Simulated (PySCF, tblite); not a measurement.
**C2H4BrF3Ge: geometry, infrared bands and NMR shifts**

Wanted: the infrared bands and NMR shifts of C2H4BrF3Ge (`F[CH](F)[GeH2][C@@H](F)Br`), by calculation.

The runs use tblite 0.8.0 and PySCF 2.14.0, with density-fitted response routines of our own; the level of theory stands in each step. All values are computed, except where a source is named. Atoms count from 0, in the outputs and in this text.

## (1) The starting structure

11 atoms, charge 0, multiplicity 1; geometry from: force field or distance geometry start.

Bonds of the start (Å): F0–C1 1.39, C1–F2 1.37, C1–Ge3 1.95, Ge3–C4 1.95, C4–F5 1.38, C4–Br6 1.94, C1–H7 1.10, Ge3–H8 1.56, Ge3–H9 1.54, C4–H10 1.10.

## (2) Geometry optimisation with GFN2-xTB

Job settings and geometry (Å):

```
{"job": {"kind": "relax", "xc": "GFN2-xTB", "basis": "xTB"}, "charge": 0, "multiplicity": 1}
F     -1.744200     0.624600     1.295900
C     -1.586900     0.380900    -0.060700
F     -2.683800    -0.285500    -0.537900
Ge    -0.006400    -0.725600    -0.317400
C      1.559600     0.174600     0.407600
F      2.658600    -0.647300     0.276200
Br     1.866000     1.812900    -0.592600
H     -1.445600     1.340500    -0.588100
H     -0.194000    -2.080400     0.439300
H      0.190300    -1.006800    -1.816900
H      1.392000     0.414800     1.468700
```

The run is started by

```bash
$ OMP_NUM_THREADS=1 python probes_run.py task.json out
```

This one command runs all jobs of the session in turn.

Log:

```text
step      E/eV     max force
  0    -720.97752    2.185
  1    -721.07773    1.217
  2    -721.13772    0.538
  3    -721.15214    0.309
  4    -721.16685    0.268
  5    -721.17187    0.289
  6    -721.17906    0.256
  7    -721.18286    0.157
  8    -721.18578    0.162
  9    -721.18750    0.138
 10    -721.18876    0.095
 11    -721.18991    0.127
 12    -721.19111    0.107
 13    -721.19197    0.070
 14    -721.19241    0.064
 15    -721.19273    0.058
 16    -721.19315    0.077
 17    -721.19371    0.074
 18    -721.19431    0.066
 19    -721.19484    0.072
 20    -721.19523    0.055
 21    -721.19551    0.043
 22    -721.19569    0.035
 23    -721.19581    0.033
 24    -721.19592    0.032
 25    -721.19600    0.025
 26    -721.19606    0.020
 27    -721.19609    0.015
 28    -721.19612    0.018
 29    -721.19616    0.017
 30    -721.19620    0.016
 31    -721.19622    0.017
 32    -721.19625    0.019
 33    -721.19630    0.022
 34    -721.19636    0.024
 35    -721.19641    0.018
 36    -721.19645    0.016
 37    -721.19650    0.021
 38    -721.19658    0.026
 39    -721.19671    0.032
 40    -721.19686    0.031
 41    -721.19697    0.020
 42    -721.19702    0.018
 43    -721.19705    0.017
 44    -721.19709    0.017
 45    -721.19714    0.016
 46    -721.19716    0.014
 47    -721.19719    0.013
 48    -721.19721    0.013
 49    -721.19724    0.016
 50    -721.19728    0.015
 51    -721.19731    0.018
 52    -721.19734    0.024
 53    -721.19739    0.027
 54    -721.19746    0.024
 55    -721.19752    0.018
 56    -721.19755    0.014
 57    -721.19757    0.012
 58    -721.19758    0.011
 59    -721.19760    0.015
 60    -721.19763    0.017
 61    -721.19766    0.017
 62    -721.19769    0.016
 63    -721.19773    0.017
 64    -721.19777    0.017
 65    -721.19780    0.018
 66    -721.19784    0.016
 67    -721.19786    0.011
 68    -721.19788    0.014
 69    -721.19792    0.017
 70    -721.19798    0.022
 71    -721.19806    0.024
 72    -721.19812    0.015
 73    -721.19815    0.010
 74    -721.19816    0.010
```

Step by step: (not every step is listed)

| step | energy from step 0 (eV) | largest force (eV/Å) |
| --- | --- | --- |
| 0 | 0.0000 | 2.1845 |
| 1 | -0.1002 | 1.2174 |
| 2 | -0.1602 | 0.5377 |
| 3 | -0.1746 | 0.3093 |
| 4 | -0.1893 | 0.2675 |
| 5 | -0.1943 | 0.2887 |
| 6 | -0.2015 | 0.2560 |
| 7 | -0.2053 | 0.1573 |
| 8 | -0.2083 | 0.1622 |
| 14 | -0.2149 | 0.0635 |
| 20 | -0.2177 | 0.0549 |
| 26 | -0.2185 | 0.0199 |
| 32 | -0.2187 | 0.0191 |
| 38 | -0.2191 | 0.0265 |
| 44 | -0.2196 | 0.0170 |
| 50 | -0.2198 | 0.0149 |
| 56 | -0.2200 | 0.0145 |
| 62 | -0.2202 | 0.0163 |
| 68 | -0.2204 | 0.0141 |
| 69 | -0.2204 | 0.0175 |
| 70 | -0.2205 | 0.0223 |
| 71 | -0.2205 | 0.0241 |
| 72 | -0.2206 | 0.0150 |
| 73 | -0.2206 | 0.0105 |
| 74 | -0.2206 | 0.0099 |

Close pairs (by a distance rule), those that changed most:

| bond | before (Å) | after (Å) | change (Å) |
| --- | --- | --- | --- |
| C1–Ge3 | 1.946 | 2.011 | +0.065 |
| Ge3–H8 | 1.563 | 1.501 | -0.062 |
| Ge3–C4 | 1.946 | 2.002 | +0.056 |
| Ge3–H9 | 1.538 | 1.499 | -0.039 |
| F0–C1 | 1.387 | 1.363 | -0.024 |
| C4–F5 | 1.379 | 1.355 | -0.023 |
| C1–F2 | 1.369 | 1.354 | -0.016 |
| C4–Br6 | 1.944 | 1.957 | +0.013 |

The next job starts from the end point, and lists it.

## (3) Harmonic vibrations with GFN2-xTB

Job settings and geometry (Å):

```
{"job": {"kind": "ir", "xc": "GFN2-xTB", "basis": "xTB"}, "charge": 0, "multiplicity": 1}
F     -1.589727     0.683021     1.250229
C     -1.566718     0.399799    -0.082939
F     -2.717617    -0.257008    -0.360114
Ge     0.003475    -0.818082    -0.390944
C      1.545266     0.140676     0.453743
F      2.676129    -0.605293     0.413125
Br     1.813149     1.755968    -0.617655
H     -1.587884     1.355391    -0.623362
H     -0.255206    -2.126320     0.298910
H      0.286042    -0.995417    -1.852476
H      1.398515     0.469937     1.485519
```

Log:

```text
mode    cm-1     km/mol
  1      25.3      3.78
  2      34.3      3.62
  3      58.8      0.77
  4     113.4      2.19
  5     202.8      7.60
  6     230.5      3.48
  7     240.8      9.00
  8     302.5     19.10
  9     396.4     44.13
 10     454.7      2.50
 11     510.7      6.01
 12     572.1     53.81
 13     612.2     43.88
 14     641.8    159.59
 15     651.9      7.58
 16     781.3    124.28
 17     992.7    139.05
 18    1031.4    133.28
 19    1061.0     94.43
 20    1094.3     10.38
 21    1191.5     25.28
 22    1235.5     30.24
 23    1252.1      1.96
 24    1980.7    137.01
 25    2051.2    383.80
 26    2887.9     30.22
 27    2927.9      5.03
```

The strongest bands and the atoms that carry them (share of the mass-weighted mode):

| cm⁻¹ | km/mol | atoms |
| --- | --- | --- |
| 572 | 53.8 | H8 25 %, C4 20 %, C1 20 %, Ge3 13 % |
| 642 | 159.6 | H9 58 %, C4 19 %, H8 16 % |
| 781 | 124.3 | H9 51 %, H8 46 % |
| 993 | 139.1 | C1 60 %, F0 26 % |
| 1031 | 133.3 | C4 47 %, F5 33 %, H10 18 % |
| 1061 | 94.4 | C1 54 %, F2 28 %, F0 11 % |
| 1981 | 137.0 | H8 63 %, H9 36 % |
| 2051 | 383.8 | H9 63 %, H8 36 % |

## (4) NMR shieldings: PBE0/pcSseg-1

Same as in step 3 but for these lines:

```diff
@@ -1,2 +1,2 @@
-{"job": {"kind": "ir", "xc": "GFN2-xTB", "basis": "xTB"}, "charge": 0, "multiplicity": 1}
+{"job": {"kind": "nmr", "xc": "PBE0", "basis": "pcSseg-1"}, "charge": 0, "multiplicity": 1}
 F     -1.589727     0.683021     1.250229
```

Level: GIAO PBE0/pcSseg-1 NMR shielding, non-relativistic, gas phase.

Log:

```text
coarse grid: 50896 points
cycle   1  E = -5027.6703770925  dE = -1.127e+00  |g| = 1.306e+00  |ddm| = 3.129e+00
cycle   2  E = -5027.5222015647  dE =  1.482e-01  |g| = 1.494e+00  |ddm| = 1.265e+00
cycle   3  E = -5027.8025170106  dE = -2.803e-01  |g| = 2.761e-01  |ddm| = 8.972e-01
cycle   4  E = -5027.8135232627  dE = -1.101e-02  |g| = 8.160e-02  |ddm| = 1.616e-01
cycle   5  E = -5027.8141965414  dE = -6.733e-04  |g| = 1.584e-02  |ddm| = 4.713e-02
cycle   6  E = -5027.8142295063  dE = -3.296e-05  |g| = 4.678e-03  |ddm| = 1.173e-02
cycle   7  E = -5027.8142335416  dE = -4.035e-06  |g| = 1.515e-03  |ddm| = 3.980e-03
final grid: 104832 points
cycle   8  E = -5027.8141885794  dE =  4.183e-07  |g| = 2.147e-03  |ddm| = 2.545e-03
cycle   9  E = -5027.8141874174  dE =  1.162e-06  |g| = 3.212e-03  |ddm| = 3.625e-03
cycle  10  E = -5027.8141893900  dE = -1.973e-06  |g| = 1.832e-04  |ddm| = 2.281e-03
cycle  11  E = -5027.8141893954  dE = -5.428e-09  |g| = 2.705e-05  |ddm| = 1.216e-04
cycle  12  E = -5027.8141893955  dE = -8.004e-11  |g| = 5.163e-06  |ddm| = 1.534e-05
converged SCF energy = -5027.8141893955

GIAO shielding tensors (ppm)
atom      isotropic    diamagn.    paramagn.     s11        s22        s33       span
  0 F      315.462     474.249    -158.786    187.015    317.815    441.557    254.542
  1 C       58.005     243.970    -185.965     37.564     65.289     71.161     33.597
  2 F      315.819     471.149    -155.329    189.856    309.820    447.783    257.927
  3 Ge    1471.380    2753.717   -1282.337   1390.769   1461.143   1562.228    171.459
  4 C       80.454     246.369    -165.914     31.883     74.879    134.601    102.718
  5 F      359.805     470.356    -110.551    282.209    322.250    474.955    192.746
  6 Br    2026.855    3122.726   -1095.871   1289.533   1933.710   2857.322   1567.790
  7 H       24.940      27.785      -2.845     22.386     25.495     26.940      4.553
  8 H       27.061      27.650      -0.590     20.694     21.731     38.757     18.062
  9 H       27.179      27.523      -0.344     20.847     23.256     37.435     16.588
 10 H       24.637      28.649      -4.013     21.948     24.239     27.722      5.773
```

Wall time 65 s (1 thread of Arm Neoverse N1, shared host); peak memory 0.78 GiB.

The references, computed at this level on geometries of the same kind, shield at (ppm): 1H TMS 31.72, 13C TMS 186.9, 19F CFCl3 170.9, 73Ge GeMe4 1331, 79Br HBr 2622. Their shielding less the atom's gives the shift. The references are single molecules in the gas phase, so shifts against H2O, NH3, PH3, H3PO4 or CFCl3 are not on the usual liquid scales and can be off by tens of ppm.

| atoms | environment | σ (ppm) | δ (ppm) |
| --- | --- | --- | --- |
| C1 | sp3 CH bonded to 2 F and Ge | 58.0 | 128.9 |
| C4 | sp3 CH bonded to Br and F and Ge | 80.5 | 106.5 |
| H10 | hydrogen on an sp3 CH bonded to Br and F and Ge | 24.64 | 7.08 |
| H7 | hydrogen on an sp3 CH bonded to 2 F and Ge | 24.94 | 6.78 |
| H8 | hydrogen on a germanium bonded to 2 C | 27.06 | 4.66 |
| H9 | hydrogen on a germanium bonded to 2 C | 27.18 | 4.54 |
| F0 | fluorine of a CF2 group | 315.5 | -144.5 |
| F2 | fluorine of a CF2 group | 315.8 | -144.9 |
| F5 | fluorine on an sp3 carbon | 359.8 | -188.9 |
| Ge3 | germanium bonded to 2 C, 2 H | 1471 | -140 |
| Br6 | bromine bonded to C | 2027 | 595 |

Charges from the same density, by scheme (e):

| atoms | Mulliken | IAO | Hirshfeld | ESP fit |
| --- | --- | --- | --- | --- |
| F0 | -0.31 | -0.30 | -0.11 | -0.17 |
| C1 | 0.28 | 0.22 | 0.07 | 0.08 |
| F2 | -0.30 | -0.29 | -0.11 | -0.16 |
| Ge3 | 0.43 | 0.62 | 0.31 | 0.32 |
| C4 | -0.03 | -0.10 | 0.00 | -0.24 |
| F5 | -0.28 | -0.28 | -0.10 | -0.08 |
| Br6 | -0.15 | -0.06 | -0.04 | -0.07 |

Mayer bond orders: F0–C1 0.90, C1–F2 0.92, C1–Ge3 0.86, Ge3–C4 0.80, C4–F5 0.89, C4–Br6 0.97.

The fields below are evaluated on a grid from the run's orbitals.

Frontier orbitals at PBE0/pcSseg-1, with the share of their density that lies nearest to each atom:

| orbital | energy (eV) | lies on |
| --- | --- | --- |
| HOMO | -8.11 | Br6 60 %; C4 12 %; Ge3 7 % |
| LUMO | -0.66 | Br6 40 %; C4 29 %; H8, H10 about 7 % each |

ELF in a plane through or near 5 of the atoms.

Ten even steps from '0' (0.00) to '9' (0.93):
```
0000000000000000000000000000
0000000000000000000000000000
0000000001100000000000000000
0000001244432000000000000000
0000013566654100000000000000
0000024677665200000000000000
0000023455543100012100000000
0000001245521000256500000000
0000000155553114512424420000
0000366552298448933789851000
0001599875796126986826951000
0000488863661662552788830000
0000157851121662210376410000
0000013410023224410022100000
0000000000024787510000000000
0000000000012576410000000000
0000000000001232100000000000
0000000000000000000000000000
0000000000000000000000000000
0000000000000000000000000000
```
The map spans 10.7 Å across and 9.2 Å up, centred on the molecule. Atoms in the plane (x, y in Å): C1 (1.6, 0.4), F2 (2.7, -0.3), Ge3 (0.0, -0.9), C4 (-1.6, 0.2), F5 (-2.7, -0.5).

On the surface of density 0.002 e/bohr³ the electrostatic potential runs from -0.67 V near F2 to 1.43 V near H9.

## (5) Results

| quantity | value |
| --- | --- |
| strongest single infrared mode (GFN2-xTB) | 2051 cm⁻¹, 384 km/mol |
| zero-point energy (GFN2-xTB) | 33.6 kcal/mol |
| 13C shifts against TMS (PBE0/pcSseg-1) | 128.9, 106.5 ppm |
| 1H shifts against TMS (PBE0/pcSseg-1) | 7.08, 6.78, 4.66, 4.54 ppm |
| 19F shifts against CFCl3 (PBE0/pcSseg-1) | -144.5, -144.9, -188.9 ppm |
| 73Ge shifts against GeMe4 (PBE0/pcSseg-1) | -140 ppm |
| 79Br shifts against HBr (PBE0/pcSseg-1) | 595 ppm |
| surface potential, least and greatest | -0.67 V and 1.43 V |

In words: Relaxing lowered the energy by 0.221 eV in 74 steps; the close pair that moved most is C1–Ge3, from 1.946 to 2.011 Å. No mode is imaginary among the 27: a minimum at this level. The strongest single mode, at 2051 cm⁻¹, moves mainly H9 and H8. GFN2-xTB is a fitted tight-binding method: band positions and strengths are rough. Its intensities can rank the bands wrongly. C4 stands next to heavy halogen, whose spin-orbit shielding this run leaves out, so the computed shift lies too far downfield, most of all for carbon beside Br or I. H10 (hydrogen on an sp3 CH bonded to Br and F and Ge) lies farthest downfield among hydrogen, at 7.08 ppm; its carbon carries Br and F, which withdraws density. At PBE0/pcSseg-1: The largest span, 1568 ppm, is at Br6, where the paramagnetic term is -1096 ppm. At PBE0/pcSseg-1, counted by nearest atom on the grid, the HOMO lies on Br6 60 %; C4 12 %, the LUMO on Br6 40 %; C4 29 %. Spin-orbit coupling is left out, which matters for shieldings and couplings at and beside the heavy atoms.
